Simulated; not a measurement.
# C₂H₆GeS, SMILES S=C[CH2][GeH3]: a rigid scan of one bond length

Computed with the DFT code, driven from Python.

At the Python prompt:
```pycon
>>> import dft as az
>>> import numpy as np
>>> BASIS_SET = "def2-SVP"
>>> FUNCTIONAL = "b3lyp"
>>> mol = (
...     az.Crystal.molecule()
...     .atom("S", (-1.5904, -0.0358, -1.7864))
...     .atom("C", (-0.8116, 0.8554, -0.9895))
...     .atom("C", (0.4747, 0.3768, -0.4643))
...     .atom("Ge", (0.3148, -0.8289, 1.05))
...     .atom("H", (-1.0772, 1.8951, -0.8873))
...     .atom("H", (1.0963, -0.1178, -1.2452))
...     .atom("H", (1.1202, 1.248, -0.0846))
...     .atom("H", (-0.5063, -2.0707, 0.5702))
...     .atom("H", (-0.5585, -0.0975, 2.2054))
...     .atom("H", (1.6211, -1.2759, 1.6347))
... )
>>> symbols = [site.symbol for site in mol.cartesian_sites]
>>> start = np.array([site.position_ang for site in mol.cartesian_sites])
>>> axis = (start[1] - start[2]) / np.linalg.norm(start[1] - start[2])
>>> moving = [0, 1, 4]
>>> lengths, energies = [1.293, 1.352, 1.411, 1.47, 1.528, 1.587, 1.646, 1.734], []
>>> for length in lengths:
...     xyz = start.copy()
...     xyz[moving] += (length - np.linalg.norm(start[1] - start[2])) * axis
...     point = az.Crystal.molecule()
...     for symbol, place in zip(symbols, xyz):
...         point = point.atom(symbol, place.tolist())
...     base = (
...         point.calculation()
...         .basis(gaussian=BASIS_SET)
...         .functional(FUNCTIONAL)
...         .accuracy("medium")
...     )
...     data = base.run(threads=1, pin="off").report
...     energies.append(data["free_energy_ev"])
...     print(f"r = {length:6.3f} A  E = {energies[-1]:.5f} eV  <S^2> = {abs(data['mean_field']['state']['spin_squared']):.3f}")
...
r =  1.293 A  E = -69511.66122 eV  <S^2> = 0.000
r =  1.352 A  E = -69512.22150 eV  <S^2> = 0.000
r =  1.411 A  E = -69512.55699 eV  <S^2> = 0.000
r =  1.470 A  E = -69512.72602 eV  <S^2> = 0.000
r =  1.528 A  E = -69512.77305 eV  <S^2> = 0.000
r =  1.587 A  E = -69512.73316 eV  <S^2> = 0.000
r =  1.646 A  E = -69512.63053 eV  <S^2> = 0.000
r =  1.734 A  E = -69512.40203 eV  <S^2> = 0.000
>>> # quartic fit about the minimum
>>> fit = np.polynomial.Polynomial.fit(lengths, np.array(energies) - min(energies), 4).convert()
>>> roots = [r.real for r in fit.deriv().roots() if abs(r.imag) < 1e-9 and fit.deriv(2)(r.real) > 0]
>>> r_e = min(roots, key=lambda r: abs(r - lengths[int(np.argmin(energies))]))
>>> print(f"minimum of the fit at {r_e:.4f} A, force constant {fit.deriv(2)(r_e):.2f} eV/A^2")
minimum of the fit at 1.5271 A, force constant 25.15 eV/A^2
```

Notes:
- These settings explore the input space; basis and method may be short of convergence.
- The rest of the molecule is held rigid at a force-field or estimated start geometry, and the basis set is modest; single-reference methods fail as a bond breaks.
- b3lyp holds the VWN-RPA fit, as in Gaussian; the form of ORCA and Turbomole is b3lyp5.
- The orbitals are restricted, so S² is zero by construction.
- Wall time of the script: 29 s on 1 thread of Arm Neoverse V2, on a shared host, peak memory 0.31 GiB.
